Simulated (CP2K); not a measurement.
**CH3ClOSSi (SMILES S[Si]1(Cl)CO1) at GFN2-xTB**

What is the vertical electron affinity of CH3ClOSSi at GFN2-xTB? 

The results are computed with CP2K 2026.2.

1 further run of the same task is left out (set aside as unsound or not needed).

**1. The system as given**

The species is CH3ClOSSi (8 atoms), meant as a singlet with charge 0. As SMILES, `S[Si]1(Cl)CO1`. Geometry: relaxed at GFN2-xTB. This is one conformer, not always the lowest.

Bond lengths: S1–Si2 2.134 Å, Si2–Cl3 1.989 Å, Si2–C4 1.843 Å, Si2–O5 1.643 Å, C4–O5 1.484 Å, S1–H6 1.325 Å, C4–H7 1.080 Å, C4–H8 1.080 Å. Some angles: S1–Si2–Cl3 113.7°, S1–Si2–C4 120.7°, S1–Si2–O5 114.1°, Cl3–Si2–C4 123.1°, Cl3–Si2–O5 119.0°, C4–Si2–O5 50.0°, Si2–C4–O5 58.0°, Si2–O5–C4 72.0°, Si2–S1–H6 95.3°, Si2–C4–H7 121.6°.

**2. Energy and gradient at GFN2-xTB**

Input file qs.inp:

```
&global
   project qs
   run_type ENERGY_FORCE
   print_level MEDIUM
&end

&force_eval
   method Quickstep
   &dft
      charge 0
      multiplicity 1
      ! Quickstep
      &qs
         method XTB
         eps_default 1.0E-10
         &xtb
            gfn_type TBLITE
            &tblite
               method GFN2
            &end
            check_atomic_charges F
         &end
      &end
      &poisson
         periodic NONE
         poisson_solver ANALYTIC
      &end
      ! self-consistent field
      &scf
         scf_guess ATOMIC
         eps_scf 1.0E-06
         max_scf 150
         added_mos 8
         &diagonalization
            algorithm STANDARD
         &end
         &mixing
            method DIRECT_P_MIXING
            alpha 0.4
         &end
         &smear ON
            method FERMI_DIRAC
            electronic_temperature [K] 300
         &end
      &end
      ! extra output
      &print
         &moments
            periodic F
            reference COM
            max_moment 1
         &end
         &mo ON
            energies T
            occupation_numbers T
            ndigits 6
            &each
               qs_scf 0
            &end
            add_last NUMERIC
         &end
         &hirshfeld OFF
         &end
      &end
   &end
   &subsys
      &cell
         abc [angstrom] 19.7 19.9 18.6
         periodic NONE
      &end
      &coord
         S      8.619400    11.492145    10.606440
         Si     9.912170    10.101245     9.633660
         Cl    11.693960     9.924265    10.500580
         C      9.238440     8.856635     8.453400
         O      9.825830    10.139515     7.993560
         H      8.006040    11.884985     9.499060
         H      9.827700     8.015015     8.120990
         H      8.190860     8.790395     8.197830
      &end
   &end
   ! extra output
   &print
      &forces ON
      &end
   &end
&end
```

Run with:

```
OMP_NUM_THREADS=1 cp2k.psmp qs.inp > qs.out
```

What it wrote:

```text
CP2K| version string:                                       CP2K version 2026.2
 CP2K| Input file name                                                    qs.inp

 GLOBAL| Basis set file name                                           BASIS_SET
 GLOBAL| Potential file name                                           POTENTIAL
 GLOBAL| Coordinate file name                                      __STD_INPUT__
 GLOBAL| Method name                                                        CP2K
 GLOBAL| Project name                                                         qs
 GLOBAL| Run type                                                   ENERGY_FORCE
 GLOBAL| FFT library                                                       FFTW3
 GLOBAL| Diagonalization library                                       ScaLAPACK
 GLOBAL| Global print level                                               MEDIUM
 GLOBAL| Total number of message passing processes                             1
 GLOBAL| Number of threads for this process                                    1
 GLOBAL| CPU model name                                                  UNKNOWN

 CELL| Volume [angstrom^3]:                                          7291.758000
 CELL| Vector a [angstrom]:      19.700     0.000     0.000   |a| =    19.700000
 CELL| Vector b [angstrom]:       0.000    19.900     0.000   |b| =    19.900000
 CELL| Vector c [angstrom]:       0.000     0.000    18.600   |c| =    18.600000
 CELL| Angle (b,c), alpha [degree]:                                    90.000000
 CELL| Angle (a,c), beta  [degree]:                                    90.000000
 CELL| Angle (a,b), gamma [degree]:                                    90.000000
 CELL| Numerically orthorhombic:                                             YES
 CELL| Periodicity                                                          NONE

 GENERATE|  Preliminary Number of Bonds generated:                             0
 GENERATE|  Achieved consistency in connectivity generation.

                  #####   #####        #     #   #     #       #
                 #     # #     #      #    ##### #     #   # #####  ####
                 #     # #           #       #   ###   #       #   #    #
                 #     #  #####     #        #   #  #  #   #   #   ######
                 #   # #       #   #         #   #   # #   #   #   #
                 #    #  #     #  #          #   #  #  # # #   #    #   #
                  #### #  #####  #           #   ###   ##  #   #     ###

                                   GFN2-xTB
                                 Version 0.0

 xTB| Parameter file                                             xTB1_parameters
 xTB| Basis expansion STO-NG                                                   6
 xTB| Basis expansion STO-NG for Hydrogen                                      4
 xTB| Repulsive pair potential accuracy                               0.1000E-09
 xTB| Repulsive enhancement factor                                      0.000000
 xTB| Halogen interaction potential                                            T
 xTB| Halogen interaction potential cutoff radius                         20.000
 xTB| Nonbonded interactions                                                   F
 xTB| vdW potential type:                                              DFTD3(BJ)
 xTB| D3 Dispersion: Parameter                                         dftd3.dat
 xTB| Huckel constants ks kp kd                        1.850     2.250     2.000
 xTB| Huckel constants ksp k2sh                                  2.080     2.850
 xTB| Mataga-Nishimoto exponent                                            2.000
 xTB| Repulsion potential exponent                                         1.500
 xTB| Coordination number scaling kcn(s) kcn(p) kc     0.006    -0.003    -0.005
 xTB| Electronegativity scaling                                           -0.007
 xTB| Halogen potential scaling kxr kx2                          1.300     0.440
 xTB| SCC mixer:                                                       AUTO
 xTB| tblite accuracy:                                                 1.000E+00
 xTB| tblite SCC mixer damping:                                            0.400
 xTB| tblite SCC mixer iterations:                                           250
 xTB| tblite SCC mixer memory:                                               250
 xTB| tblite SCC mixer solver:                                         GVD
 xTB| tblite SCC mixer omega0:                                         1.000E-02
 xTB| tblite SCC mixer min weight:                                     1.000E+00
 xTB| tblite SCC mixer max weight:                                     1.000E+05
 xTB| tblite SCC mixer weight factor:                                  1.000E-02

 ATOMIC KIND INFORMATION

  1. Atomic kind: S                                     Number of atoms:       1

     Orbital Basis Set                                                 S _STO-4G

       Number of orbital shell sets:                                           3
       Number of orbital shells:                                               3
       Number of primitive Cartesian functions:                               11
       Number of Cartesian basis functions:                                   10
       Number of spherical basis functions:                                    9
       Norm type:                                                              3

     AE Potential information for                                         Sulfur
       Gaussian exponent of the core charge distribution:               1.922338
       Electronic configuration (s p d ...):                       2   4   0   0

[... 144 lines left out ...]
 SCF WAVEFUNCTION OPTIMIZATION

  Step     Update method      Time    Convergence         Total energy    Change
  ------------------------------------------------------------------------------
     1 TBLite/Diag 0.40E+00    0.0     1.55833411        -8.8886674122 -8.89E+00
     2 TBLite/Diag 0.40E+00    0.0     1.81453958       -13.5740709531 -4.69E+00
     3 TBLite/Diag 0.40E+00    0.0     0.47695031       -16.4020460643 -2.83E+00
     4 TBLite/Diag 0.40E+00    0.0     0.32212231       -17.1302049836 -7.28E-01
     5 TBLite/Diag 0.40E+00    0.0     0.01755322       -17.1277127277  2.49E-03
     6 TBLite/Diag 0.40E+00    0.0     0.07648557       -17.2279444272 -1.00E-01
     7 TBLite/Diag 0.40E+00    0.0     0.04706611       -17.2625008526 -3.46E-02
     8 TBLite/Diag 0.40E+00    0.0     0.08055258       -17.2978882688 -3.54E-02
     9 TBLite/Diag 0.40E+00    0.0     0.01711300       -17.2947025796  3.19E-03
    10 TBLite/Diag 0.40E+00    0.0     0.02329878       -17.2985873506 -3.88E-03
    11 TBLite/Diag 0.40E+00    0.0     0.00819360       -17.2992276106 -6.40E-04
    12 TBLite/Diag 0.40E+00    0.0     0.00308546       -17.2992246233  2.99E-06
    13 TBLite/Diag 0.40E+00    0.0     0.00523825       -17.2993289974 -1.04E-04
    14 TBLite/Diag 0.40E+00    0.0     0.00161200       -17.2993308314 -1.83E-06
    15 TBLite/Diag 0.40E+00    0.0     0.00044488       -17.2993300412  7.90E-07
    16 TBLite/Diag 0.40E+00    0.0     0.00083324       -17.2993315525 -1.51E-06
    17 TBLite/Diag 0.40E+00    0.0     0.00011162       -17.2993314754  7.72E-08
    18 TBLite/Diag 0.40E+00    0.0     0.00016478       -17.2993316226 -1.47E-07
    19 TBLite/Diag 0.40E+00    0.0     0.00003294       -17.2993316235 -8.48E-10
    20 TBLite/Diag 0.40E+00    0.0     0.00000893       -17.2993316247 -1.24E-09
    21 TBLite/Diag 0.40E+00    0.0     0.00003153       -17.2993316257 -1.03E-09
    22 TBLite/Diag 0.40E+00    0.0     0.00000788       -17.2993316261 -3.76E-10
    23 TBLite/Diag 0.40E+00    0.0     0.00000232       -17.2993316261 -2.44E-11
    24 TBLite/Diag 0.40E+00    0.0     0.00000043       -17.2993316261  9.70E-13

  *** SCF run converged in    24 steps ***

  Core Hamiltonian energy:                                    -17.43763142155757
  Repulsive potential energy:                                   0.09694689570717
  Electrostatic energy:                                         0.04762186552645
  Self-consistent dispersion energy:                           -0.00627481579681
  Non-self consistent dispersion energy:                        0.00000584998782
  Correction for halogen bonding:                               0.00000000000000
  Electronic entropic energy:                                  -0.00000000000000
  Fermi energy:                                                -0.26707374864019

  Total energy:                                               -17.29933162613293
  Total energy (extrapolated to T->0):                        -17.29933162613293

 MULLIKEN POPULATION ANALYSIS

  # Atom   Element   Kind        Atomic population                    Net charge
       1     S          1                 6.289714                     -0.289714
       2     Si         2                 3.422867                      0.577133
       3     Cl         3                 7.150456                     -0.150456
[... 4 lines of this table left out ...]
       8     H          6                 0.947064                      0.052936
 # Total charge                          30.000000                     -0.000000

 TB_DIPOLE| Dipole type                                             non-periodic
 TB_DIPOLE| Ref. Point [Bohr]      18.85816222      19.42228361      18.47959721
 TB_DIPOLE| Moment [a.u.]          -0.53781260      -0.34558035       0.17395482
 TB_DIPOLE| Moment [Debye]         -1.36698315      -0.87837754       0.44214900
 TB_DIPOLE| Derivative [a.u.]       0.00000000       0.00000000       0.00000000

 MO| EIGENVALUES AND OCCUPATION NUMBERS
 MO|
 MO|  Index      Eigenvalue [a.u.]        Eigenvalue [eV]             Occupation
 MO|      1              -1.081100             -29.418240               2.000000
 MO|      2              -0.795109             -21.636018               2.000000
 MO|      3              -0.723867             -19.697431               2.000000
[... 34 lines of this table left out ...]
 MO|     38               0.879069              23.920682               0.000000
 MO| Sum:                                                              30.000000
 MO| E(Fermi):           -0.267074 a.u.         -7.267446 eV
 MO| Band gap:            0.165766 a.u.          4.510723 eV

 ENERGY| Total FORCE_EVAL ( QS ) energy [hartree]            -17.299331626132933

 FORCES| Atomic forces [hartree/bohr]
 FORCES|   Atom     x               y               z               |f|
 FORCES|      1  5.86436073E-05 -3.28620779E-05  2.92787324E-05   7.33228001E-05
 FORCES|      2  2.19940768E-06  6.23154755E-05  7.61152381E-05   9.83950474E-05
 FORCES|      3 -4.86490654E-05  2.75707636E-06 -9.03293072E-07   4.87355001E-05
[... 5 lines of this table left out ...]
 FORCES| Sum    -9.50404848E-17  5.85401411E-17  1.65638987E-16
 FORCES| Total atomic force                                       1.99739620E-16

 MEMORY| Estimated peak process memory [MiB]                                 140

 -------------------------------------------------------------------------------
 ----                             MULTIGRID INFO                            ----
 -------------------------------------------------------------------------------
 total grid count     :          2756              cutoff [a.u.]            1.00

 -------------------------------------------------------------------------------
 -                                                                             -
 -                                T I M I N G                                  -
 -                                                                             -
 -------------------------------------------------------------------------------
 SUBROUTINE                       CALLS  ASD         SELF TIME        TOTAL TIME
                                MAXIMUM       AVERAGE  MAXIMUM  AVERAGE  MAXIMUM
 CP2K                                 1  1.0    0.003    0.003    0.063    0.063
 qs_forces                            1  2.0    0.000    0.000    0.055    0.055
 qs_energies                          1  3.0    0.000    0.000    0.051    0.051
 scf_env_do_scf                       1  4.0    0.000    0.000    0.047    0.047
 scf_env_do_scf_inner_loop           24  5.0    0.005    0.005    0.047    0.047
 qs_scf_new_mos                      24  6.0    0.000    0.000    0.032    0.032
 cp_dbcsr_plus_fm_fm_t               26  7.9    0.000    0.000    0.017    0.017
 calculate_dm_sparse                 25  7.0    0.000    0.000    0.016    0.016
 dbcsr_multiply_generic              26  8.9    0.001    0.001    0.012    0.012
 rebuild_ks_matrix                   25  6.9    0.000    0.000    0.008    0.008
 build_tblite_ks_matrix              25  7.9    0.007    0.007    0.008    0.008
 eigensolver                         25  7.0    0.001    0.001    0.007    0.007
 qs_ks_update_qs_env                 24  6.0    0.000    0.000    0.007    0.007
 make_m2s                            52  9.9    0.000    0.000    0.006    0.006
 copy_dbcsr_to_fm                    49  7.4    0.000    0.000    0.006    0.006
 -------------------------------------------------------------------------------

 -------------------------------------------------------------------------------
```

It took 0.3 s on 1 thread of Arm Neoverse V1, shared host.

(Continued in part 2 of 2.)
